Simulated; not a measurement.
# Hg2Sb: one candidate structure, part 2 of 3

Where does Hg2Sb go from the start given, ThSi2 type (I4_1/amd, No. 141)?

DFT PBE, scalar-relativistic, plane waves, PAW. Earlier steps stand in the parts before.

## Step 4: The relaxation

The input, input.yaml:

```yaml
crystal:
  lattice:
    - [-1.8589297494, 1.8589297494, 11.9804538031]
    - [1.8589297494, -1.8589297494, 11.9804538031]
    - [1.8589297494, 1.8589297494, -11.9804538031]
  atoms:
    - { symbol: Hg, position: [0.4239790567, 0.4239790567, 0.0] }
    - { symbol: Hg, position: [0.1739790567, 0.6739790567, 0.5] }
    - { symbol: Hg, position: [0.3260209433, 0.8260209433, 0.5] }
    - { symbol: Hg, position: [0.5760209433, 0.5760209433, 0.0] }
    - { symbol: Sb, position: [0.0, 0.0, 0.0] }
    - { symbol: Sb, position: [0.75, 0.25, 0.5] }
basis:
  ecutwfc: 420
kpoints:
  mp_grid: { grid: [14, 14, 14] }
hamiltonian:
  xc: pbe
scf:
  occupations: { method: gaussian, width: 0.1 }
output:
  forces: true
  stress: true
  eigenvalues: true
relax:
  adjacent_minimum: "off"
  f_tol: 0.01
  max_steps: 80
  cell: { stress_tol: 0.05 }
```

Started as:

```console
dft run input.yaml --threads 1 --pin off --max-ram 2560MiB --backend cpu --events-out ev --progress --plain --runs-dir out
```

Log:

```text
Warning: RAYON_NUM_THREADS=1 ignored (pool sized by the plan → 1); use --threads N
basis.fft_grid_basis auto: the FFT boxes are laid along the combinations [[1, 0, 1], [0, 1, 1], [0, 0, 1]] of the cell's own vectors, 3.718, 3.718 and 12.266 Å long. The dense box has 25×25×90 points. Along the cell's own vectors, as sized, it would have 90×90×90, 12.96 times as many. Of the 16 symmetry operations that the crystal satisfies within crystal.symmetry.tolerance (time reversal apart; of a slab, those that keep its plane) the dense box along the cell's own vectors carries 16, and the one as laid loses 12 of those. basis.fft_grid_basis: typed keeps the cell's own vectors: state it where this run's energies or levels are differenced outside the engine with another run's, or held beside a run that keeps those vectors.
Engine: dft, x86_64-unknown-linux-gnu
Pseudopotentials: kind: paw
Pseudopotential: Hg, paw, valence charge 20, recommended cutoff 420 eV (normal), Hg.paw
Pseudopotential: Sb, paw, valence charge 15, recommended cutoff 420 eV (normal), Sb.paw
Functional definition: PBE
  parameter kappa = 0.804
  parameter beta = 0.06672455060314922
  exchange = pbe_x(kappa = kappa, mu = beta*pi^2/3)
  correlation = pbe_c(beta = beta)
Crystal: 6 atoms, lattice volume = 165.600 Å³
Basis set: ecut = 420 eV, 3237 PW (Γ), FFT grids on a1+a3, a2+a3, a3, exchange–correlation on 50×50×180 points (8 copies of the dense FFT grid, shifted against one another)
Bands: 66, of which v1, the nominal top of the filled ones, is band 55 counted from 1 (54 counted from 0)
Symmetry: 16 space group operations
Space group: I41/amd (ITA 141), of the structure as read, at distance tolerance 5.5e-5 Å
k-points: 244 of 2744
Non-local potential: Hg, projectors of the file, l = 0: 3, l = 1: 2, l = 2: 2, l = 3: 1
Non-local potential: Sb, projectors of the file, l = 0: 2, l = 1: 2, l = 2: 2, l = 3: 2
PAW form: soft (Blöchl's): semilocal exchange-correlation on the pseudo side does not see the compensation charge
PAW one-centre angular grid: Hg, 590 points (default); XC on 64 Gauss nodes
PAW one-centre angular grid: Sb, 590 points (default); XC on 64 Gauss nodes
Initial density: superposition of atomic densities (neutral atoms: chi_scale 0, normalization atom), corrected by the library's trained network
Initial wavefunctions: pseudopotential atomic-orbital guess
Functional: x = pbe(κ = 0.804, μ = 0.2195149727645171), c = pbe(β = 0.06672455060314922)
SCF iter   1: F=—  HF=-68221.624795 eV  |F-HF|=—  |Δ(HF+E_count)|=         —  Δρ=1.88e-3  dr2=8.47e-3  ethr=1.77e-3  ⟨swp⟩=6.9  Hψ=58824  notcnv=0  defer=216
preconditioner: auto → LDOS  [metal: Δε(μ)=0.004 eV  Ē_g=9.799 eV  σ=0.100 eV  W_gap=0.02  n_scr=52 (ndim 8)  ℏωp=22.0 eV  f_vac=0.037  D(μ)=2.71/eV (n_scr^D=14)  β→1.0]
SCF iter   2: F=—  HF=-68221.625327 eV  |F-HF|=—  |Δ(HF+E_count)|=   5.32e-4  Δρ=4.88e-4  dr2=6.68e-4  ethr=7.70e-6  ⟨swp⟩=2.0  Hψ=25593  notcnv=0  defer=295
SCF iter   3: F=—  HF=-68221.625302 eV  |F-HF|=—  |Δ(HF+E_count)|=   2.45e-5  Δρ=2.07e-4  dr2=1.03e-4  ethr=6.08e-7  ⟨swp⟩=2.0  Hψ=22087  notcnv=0  defer=295
SCF iter   4: F=—  HF=-68221.625296 eV  |F-HF|=—  |Δ(HF+E_count)|=   6.24e-6  Δρ=1.07e-4  dr2=3.56e-5  ethr=9.34e-8  ⟨swp⟩=2.0  Hψ=27462  notcnv=0  defer=295
SCF iter   5: F=—  HF=-68221.625278 eV  |F-HF|=—  |Δ(HF+E_count)|=   1.82e-5  Δρ=2.12e-5  dr2=6.99e-7  ethr=3.23e-8  ⟨swp⟩=2.0  Hψ=21579  notcnv=0  defer=295
SCF iter   6: F=—  HF=-68221.625278 eV  |F-HF|=—  |Δ(HF+E_count)|=  1.02e-10  Δρ=7.82e-6  dr2=1.08e-7  ethr=9.09e-11  ⟨swp⟩=10.5  Hψ=76297  notcnv=0
SCF iter   7: F=-68221.625278 eV  HF=-68221.625278 eV  |F-HF|=6.26e-10  |Δ(HF+E_count)|=   8.11e-9  Δρ=1.14e-6  dr2=1.93e-9  ethr=9.09e-11  ⟨swp⟩=4.2  Hψ=51469  notcnv=0
SCF 1 converged in 7 iterations: F = -68221.625278 eV  dr2 = 1.93e-9
relax step   1: F+E_penalty+E_count = -68221.62527796 eV  Δ(F+E_penalty+E_count) = +0.000e0 eV  max|allowed force component| = 1.194e-1 eV/Å  Δτ_max = 0.0000 Å  P = -0.036 GPa  Ω = 165.600 Å³  (7 SCF iters, dr2 threshold 1.00e-7 eV, accepted)
[... from here on, the SCF cycles and remarks between the steps are left out ...]
relax step   2: F+E_penalty+E_count = -68221.65217868 eV  Δ(F+E_penalty+E_count) = -2.690e-2 eV  max|allowed force component| = 3.936e-2 eV/Å  Δτ_max = 0.0254 Å  P = -0.008 GPa  Ω = 165.102 Å³  energy of the carried Pulay correction = +1.326e-4 eV  (5 SCF iters, dr2 threshold 6.00e-7 eV, accepted)
relax step   3: F+E_penalty+E_count = -68221.74196325 eV  Δ(F+E_penalty+E_count) = -8.978e-2 eV  max|allowed force component| = 4.506e-2 eV/Å  Δτ_max = 0.0358 Å  P = +0.030 GPa  Ω = 164.016 Å³  energy of the carried Pulay correction = +4.229e-4 eV  (5 SCF iters, dr2 threshold 6.00e-7 eV, accepted)
relax step   4: F+E_penalty+E_count = -68221.80513514 eV  Δ(F+E_penalty+E_count) = -6.317e-2 eV  max|allowed force component| = 4.181e-2 eV/Å  Δτ_max = 0.0384 Å  P = +0.307 GPa  Ω = 161.946 Å³  energy of the carried Pulay correction = +9.821e-4 eV  (6 SCF iters, dr2 threshold 6.00e-7 eV, accepted)
relax step   5: F+E_penalty+E_count = -68221.81458591 eV  Δ(F+E_penalty+E_count) = -9.451e-3 eV  max|allowed force component| = 6.578e-3 eV/Å  Δτ_max = 0.0127 Å  P = -0.509 GPa  Ω = 163.954 Å³  energy of the carried Pulay correction = +4.397e-4 eV  (6 SCF iters, dr2 threshold 6.00e-7 eV, accepted)
relax step   6: F+E_penalty+E_count = -68221.81671631 eV  Δ(F+E_penalty+E_count) = -2.130e-3 eV  max|allowed force component| = 3.220e-2 eV/Å  Δτ_max = 0.0014 Å  P = +0.307 GPa  Ω = 160.667 Å³  energy of the carried Pulay correction = +1.331e-3 eV  (5 SCF iters, dr2 threshold 6.00e-7 eV, accepted)
relax step   7: F+E_penalty+E_count = -68221.81820333 eV  Δ(F+E_penalty+E_count) = -1.487e-3 eV  max|allowed force component| = 1.141e-3 eV/Å  Δτ_max = 0.0007 Å  P = -0.004 GPa  Ω = 162.022 Å³  energy of the carried Pulay correction = +9.614e-4 eV  (4 SCF iters, dr2 threshold 3.30e-7 eV, accepted)
relax step   8: F+E_penalty+E_count = -68221.83045047 eV  Δ(F+E_penalty+E_count) = -1.225e-2 eV  max|allowed force component| = 5.573e-4 eV/Å  Δτ_max = 0.0000 Å  P = +0.192 GPa  Ω = 162.022 Å³  stress off target by 5.82e-1 GPa  SCF on the basis re-selected at this cell (its energy is not comparable with the rows above)  (7 SCF iters)
relax step   9: F+E_penalty+E_count = -68221.84234490 eV  Δ(F+E_penalty+E_count) = -1.189e-2 eV  max|allowed force component| = 7.296e-3 eV/Å  Δτ_max = 0.0129 Å  P = +0.137 GPa  Ω = 162.015 Å³  energy of the carried Pulay correction = -1.464e-6 eV  (5 SCF iters, dr2 threshold 6.00e-7 eV, accepted)
relax step  10: F+E_penalty+E_count = -68221.86306745 eV  Δ(F+E_penalty+E_count) = -2.072e-2 eV  max|allowed force component| = 2.166e-2 eV/Å  Δτ_max = 0.0176 Å  P = +0.144 GPa  Ω = 161.854 Å³  energy of the carried Pulay correction = +3.784e-5 eV  (6 SCF iters, dr2 threshold 5.35e-7 eV, accepted)
relax step  11: F+E_penalty+E_count = -68221.88331439 eV  Δ(F+E_penalty+E_count) = -2.025e-2 eV  max|allowed force component| = 7.436e-2 eV/Å  Δτ_max = 0.0061 Å  P = -0.050 GPa  Ω = 162.493 Å³  energy of the carried Pulay correction = -1.468e-4 eV  (6 SCF iters, dr2 threshold 5.57e-7 eV, accepted)
relax step  12: F+E_penalty+E_count = -68221.88565074 eV  Δ(F+E_penalty+E_count) = -2.336e-3 eV  max|allowed force component| = 2.148e-1 eV/Å  Δτ_max = 0.0564 Å  P = +0.688 GPa  Ω = 159.709 Å³  energy of the carried Pulay correction = +6.304e-4 eV  (6 SCF iters, dr2 threshold 5.14e-7 eV, accepted)
relax step  13: F+E_penalty+E_count = -68221.88197063 eV  Δ(F+E_penalty+E_count) = +3.680e-3 eV  max|allowed force component| = 8.830e-2 eV/Å  Δτ_max = 0.0492 Å  P = -0.217 GPa  Ω = 162.490 Å³  energy of the carried Pulay correction = -1.581e-4 eV  (6 SCF iters, dr2 threshold 6.00e-7 eV, rejected (line search))
relax step  14: F+E_penalty+E_count = -68221.89126561 eV  Δ(F+E_penalty+E_count) = -5.615e-3 eV  max|allowed force component| = 1.036e-1 eV/Å  Δτ_max = 0.0616 Å  P = -0.386 GPa  Ω = 163.951 Å³  energy of the carried Pulay correction = -5.548e-4 eV  (10 SCF iters, accepted)
relax step  15: F+E_penalty+E_count = -68221.90843375 eV  Δ(F+E_penalty+E_count) = -1.717e-2 eV  max|allowed force component| = 3.017e-4 eV/Å  Δτ_max = 0.0266 Å  P = +0.098 GPa  Ω = 161.780 Å³  energy of the carried Pulay correction = +4.613e-5 eV  (6 SCF iters, dr2 threshold 6.00e-7 eV, accepted)
relax step  16: F+E_penalty+E_count = -68221.90845167 eV  Δ(F+E_penalty+E_count) = -1.792e-5 eV  max|allowed force component| = 4.021e-4 eV/Å  Δτ_max = 0.0002 Å  P = +0.009 GPa  Ω = 162.124 Å³  energy of the carried Pulay correction = -5.013e-5 eV  (4 SCF iters, dr2 threshold 2.66e-8 eV, accepted)
relax step  17: F+E_penalty+E_count = -68221.92156858 eV  Δ(F+E_penalty+E_count) = -1.312e-2 eV  max|allowed force component| = 1.372e-3 eV/Å  Δτ_max = 0.0000 Å  P = +0.208 GPa  Ω = 162.124 Å³  stress off target by 5.95e-1 GPa  SCF on the basis re-selected at this cell (its energy is not comparable with the rows above)  (8 SCF iters)
relax step  18: F+E_penalty+E_count = -68221.92930853 eV  Δ(F+E_penalty+E_count) = -7.740e-3 eV  max|allowed force component| = 1.613e-3 eV/Å  Δτ_max = 0.0031 Å  P = +0.130 GPa  Ω = 162.768 Å³  energy of the carried Pulay correction = -1.801e-4 eV  (5 SCF iters, dr2 threshold 6.00e-7 eV, accepted)
relax step  19: F+E_penalty+E_count = -68221.94058208 eV  Δ(F+E_penalty+E_count) = -1.127e-2 eV  max|allowed force component| = 1.741e-2 eV/Å  Δτ_max = 0.0083 Å  P = +0.158 GPa  Ω = 163.787 Å³  energy of the carried Pulay correction = -4.711e-4 eV  (6 SCF iters, dr2 threshold 4.73e-7 eV, accepted)
relax step  20: F+E_penalty+E_count = -68221.95694050 eV  Δ(F+E_penalty+E_count) = -1.636e-2 eV  max|allowed force component| = 1.318e-3 eV/Å  Δτ_max = 0.0009 Å  P = +0.347 GPa  Ω = 165.239 Å³  energy of the carried Pulay correction = -8.737e-4 eV  (6 SCF iters, dr2 threshold 3.35e-7 eV, accepted)
relax step  21: F+E_penalty+E_count = -68221.97645491 eV  Δ(F+E_penalty+E_count) = -1.951e-2 eV  max|allowed force component| = 1.468e-4 eV/Å  Δτ_max = 0.0031 Å  P = +0.496 GPa  Ω = 166.936 Å³  energy of the carried Pulay correction = -1.337e-3 eV  (6 SCF iters, dr2 threshold 6.00e-7 eV, accepted)
relax step  22: F+E_penalty+E_count = -68221.98088049 eV  Δ(F+E_penalty+E_count) = -4.426e-3 eV  max|allowed force component| = 1.510e-2 eV/Å  Δτ_max = 0.0111 Å  P = -0.105 GPa  Ω = 171.352 Å³  energy of the carried Pulay correction = -2.486e-3 eV  (6 SCF iters, dr2 threshold 6.00e-7 eV, accepted)
relax step  23: F+E_penalty+E_count = -68221.98321170 eV  Δ(F+E_penalty+E_count) = -2.331e-3 eV  max|allowed force component| = 2.653e-4 eV/Å  Δτ_max = 0.0072 Å  P = -0.005 GPa  Ω = 170.506 Å³  energy of the carried Pulay correction = -2.267e-3 eV  (5 SCF iters, dr2 threshold 2.88e-7 eV, accepted)
relax step  24: F+E_penalty+E_count = -68221.98336126 eV  Δ(F+E_penalty+E_count) = -1.496e-4 eV  max|allowed force component| = 2.355e-3 eV/Å  Δτ_max = 0.0001 Å  P = -0.017 GPa  Ω = 170.387 Å³  energy of the carried Pulay correction = -2.234e-3 eV  (6 SCF iters, dr2 threshold 1.36e-8 eV, accepted)
relax step  25: F+E_penalty+E_count = -68221.99913476 eV  Δ(F+E_penalty+E_count) = -1.577e-2 eV  max|allowed force component| = 1.869e-3 eV/Å  Δτ_max = 0.0000 Å  P = +0.191 GPa  Ω = 170.387 Å³  stress off target by 5.82e-1 GPa  SCF on the basis re-selected at this cell (its energy is not comparable with the rows above)  (8 SCF iters)
relax step  26: F+E_penalty+E_count = -68222.00865513 eV  Δ(F+E_penalty+E_count) = -9.520e-3 eV  max|allowed force component| = 9.936e-3 eV/Å  Δτ_max = 0.0024 Å  P = +0.199 GPa  Ω = 172.348 Å³  energy of the carried Pulay correction = -5.534e-4 eV  (6 SCF iters, dr2 threshold 6.00e-7 eV, accepted)
relax step  27: F+E_penalty+E_count = -68222.00909723 eV  Δ(F+E_penalty+E_count) = -4.421e-4 eV  max|allowed force component| = 3.845e-2 eV/Å  Δτ_max = 0.0235 Å  P = +0.003 GPa  Ω = 176.425 Å³  energy of the carried Pulay correction = -1.699e-3 eV  (6 SCF iters, dr2 threshold 3.86e-7 eV, accepted)
relax step  28: F+E_penalty+E_count = -68222.01227340 eV  Δ(F+E_penalty+E_count) = -3.176e-3 eV  max|allowed force component| = 1.324e-3 eV/Å  Δτ_max = 0.0202 Å  P = -0.033 GPa  Ω = 176.104 Å³  energy of the carried Pulay correction = -1.600e-3 eV  (6 SCF iters, dr2 threshold 9.24e-8 eV, accepted)
relax step  29: F+E_penalty+E_count = -68222.01249080 eV  Δ(F+E_penalty+E_count) = -2.174e-4 eV  max|allowed force component| = 8.919e-4 eV/Å  Δτ_max = 0.0007 Å  P = +0.019 GPa  Ω = 175.562 Å³  energy of the carried Pulay correction = -1.450e-3 eV  (7 SCF iters, accepted)
relax step  30: F+E_penalty+E_count = -68222.01368442 eV  Δ(F+E_penalty+E_count) = -1.194e-3 eV  max|allowed force component| = 8.668e-4 eV/Å  Δτ_max = 0.0000 Å  P = +0.010 GPa  Ω = 175.562 Å³  stress off target by 1.95e-2 GPa  SCF on the basis re-selected at this cell (its energy is not comparable with the rows above)  (7 SCF iters)
basis re-selected at this cell: Δ(F+E_penalty+E_count) = -1.194e-3 eV, ΔP = -0.008 GPa vs the last step (what re-selecting the basis moved, of the pressure what is left beyond the Pulay correction that the steps carried, after the strain that the cell walked since its last selection, with what the two solves' SCF thresholds leave and, on support functions, any second-order correction that the steps lacked; it is no measure of the basis error at this ecutwfc). The dense FFT grid was sized anew with the basis: this SCF ran on 24×24×128 points, the steps before it on 24×24×125, so part of this shift can come from that change (see relax.cell in the input reference). This SCF's stress stands 1.95e-2 GPa from its target on what of the cell is left free (relax.cell.stress_tol is 5.00e-2 GPa) and its largest allowed force component is 8.67e-4 eV/Å (relax.f_tol is 1.00e-2 eV/Å): within both
SCF converged after 7 iterations
Free energy (F): -68222.013684 eV
Harris-Foulkes:  -68222.013684 eV  (|F-HF|=2.91e-11)
Internal energy: -68221.993522 eV  (E = F + TS)
E sigma→0 (E₀):  -68222.003603 eV
Entropy (-TS):   -0.020163 eV (-3.360 meV/atom)
Fermi energy:    10.684444 eV
--- Per-component energies (eV) ---
  E_band       = -2157.271448
  E_kinetic    = 2829.477101
  E_local      = -15147.561858  (includes V_loc(G=0)·N_el)
  E_nonlocal   = 1013.630282
  E_hartree    = 6573.979428
  E_xc         = -1157.472348
  E_vxc        = -1239.796334  (∫ρ·V_xc dr)
  E_paw        = -48930.688879  (= ΣΔE_a)
  E_vpaw       = -2760.983193  (= ΣTr[D̂ρ^β])
  E_aug_tail   = 0.003692  (compensation charges beyond the density's cutoff)
  E_ewald      = -13403.360940
  E_smearing   = -0.020163  (= −TS)
  E_closure    = 0.000000  (closes the sum)
  Σ components = -68222.013684   (vs F -68222.013684, Δ=0.00e0)
--- Forces (eV/Å), atoms counted from 1 ---
  atom   1  Hg     0.00000000    -0.00000000    -0.00086681
  atom   2  Hg     0.00000000     0.00000000    -0.00086681
  atom   3  Hg     0.00000000    -0.00000000     0.00086681
  atom   4  Hg     0.00000000     0.00000000     0.00086681
  atom   5  Sb    -0.00000000     0.00000000     0.00000000
  atom   6  Sb     0.00000000     0.00000000     0.00000000
  max |Σ_I F_I| component: 3.04e-18 eV/Å
--- Stress (GPa, compression-positive) ---
        0.019480       0.000000       0.000000
        0.000000       0.019480      -0.000000
        0.000000       0.000000      -0.008596
  P = ⅓ Tr σ = 0.0101 GPa (0.101 kbar)
--- Band table (eV; the first three rows and the last of 244) ---
  k-point 0: bands = ["-103.7062", "-103.7062", "-103.7062", "-103.7062", "-52.1426", "-52.1426", "-52.1425", "-52.1425", "-52.1422", "-52.1422", "-52.1419", "-52.1419", "-52.1385", "-52.1385", "-52.1341", "-52.1341", "-18.5812", "-18.5812", "-18.4252", "-18.4252", "-18.3656", "-18.3656", "-18.3473", "-18.3473", "-18.3472", "-18.3472", "-0.8444", "-0.8393", "3.1297", "3.2138", "3.2192", "3.2210", "3.2336", "3.2518", "3.2941", "3.3255", "4.0940", "4.4129", "4.7208", "4.7208", "4.7626", "4.7626", "4.9048", "4.9048", "4.9376", "4.9376", "5.0707", "5.1255", "5.1255", "5.1438", "5.1438", "6.1833", "7.5295", "9.3203", "11.0110", "13.5915", "14.9119", "15.3117", "15.3117", "15.3121", "15.3121", "17.5891", "19.0819", "19.0820", "20.0808", "20.3342"]
[... 3 lines left out ...]
--- Relaxed structure (26 steps of the walk, 25 accepted, 4 SCFs on fresh bases) ---
  F+E_penalty+E_count = -68222.01368442 eV   max|allowed force component| = 8.668e-4 eV/Å   (the final SCF, on the basis selected at the relaxed cell)
  cell:  # Å, volume = 175.5620 Å³
    - [-1.5192260464107155, 1.5192260464107155, 19.01628404950464]
    - [1.5192260464107155, -1.5192260464107155, 19.01628404950464]
    - [1.5192260464107155, 1.5192260464107155, -19.01628404950464]
  atoms:
    - { symbol: Hg, position: [0.4164864021251446, 0.4164864021251446, -9.442662927299706e-35] }
    - { symbol: Hg, position: [0.16648640212514468, 0.6664864021251447, 0.5] }
    - { symbol: Hg, position: [0.3335135978748552, 0.8335135978748552, 0.49999999999999994] }
    - { symbol: Hg, position: [0.5835135978748552, 0.5835135978748552, -1.4703597506230846e-34] }
    - { symbol: Sb, position: [1.3951711485386168e-19, 1.3951711485386185e-19, 1.5972319548682936e-34] }
    - { symbol: Sb, position: [0.75, 0.24999999999999994, 0.49999999999999994] }
```

Wall time 34 min (1 thread of Intel Xeon 6975P-C (Granite Rapids), shared host); peak memory 1.9 GiB.

The steps of the relaxation:

```csv
step,E - E(step 1) (eV/cell),largest force component (eV/Å),pressure (GPa),volume (Å³)
1,0.0000,0.1194,-0.04,165.60
2,-0.0269,0.0394,-0.01,165.10
3,-0.1167,0.0451,0.03,164.02
4,-0.1799,0.0418,0.31,161.95
5,-0.1893,0.0066,-0.51,163.95
6,-0.1914,0.0322,0.31,160.67
7,-0.1929,0.0011,0.00,162.02
8,-0.2052,0.0006,0.19,162.02
9,-0.2171,0.0073,0.14,162.02
10,-0.2378,0.0217,0.14,161.85
11,-0.2580,0.0744,-0.05,162.49
12,-0.2604,0.2148,0.69,159.71
13,-0.2567,0.0883,-0.22,162.49
14,-0.2660,0.1036,-0.39,163.95
15,-0.2832,0.0003,0.10,161.78
16,-0.2832,0.0004,0.01,162.12
17,-0.2963,0.0014,0.21,162.12
18,-0.3040,0.0016,0.13,162.77
19,-0.3153,0.0174,0.16,163.79
20,-0.3317,0.0013,0.35,165.24
21,-0.3512,0.0001,0.50,166.94
22,-0.3556,0.0151,-0.10,171.35
23,-0.3579,0.0003,0.00,170.51
24,-0.3581,0.0024,-0.02,170.39
25,-0.3739,0.0019,0.19,170.39
26,-0.3834,0.0099,0.20,172.35
27,-0.3838,0.0385,0.00,176.43
28,-0.3870,0.0013,-0.03,176.10
29,-0.3872,0.0009,0.02,175.56
30,-0.3884,0.0009,0.01,175.56
```

Step 1 is the start. Steps 8, 17, 25, 30 each repeat the geometry before them on a plane-wave basis chosen anew, so the energy can jump there without any move. Step 13 was tried and not accepted.

Lengths and angles in the start's conventional setting:

|  | before | after | change |
| --- | --- | --- | --- |
| a (Å) | 3.718 | 3.038 | -18.3 % |
| b (Å) | 3.718 | 3.038 | -18.3 % |
| c (Å) | 23.961 | 38.033 | +58.7 % |
| volume (Å³/atom) | 27.60 | 29.26 | +6.0 % |
| shortest distance (Å) | 2.994 | 3.038 | +1.5 % |
| space group (0.01 Å) | I4_1/amd | I4_1/amd | same |

Forces and stress were held to the start's 16 operations: a distortion of lower symmetry was not tested.

[end of part 2 of 3]
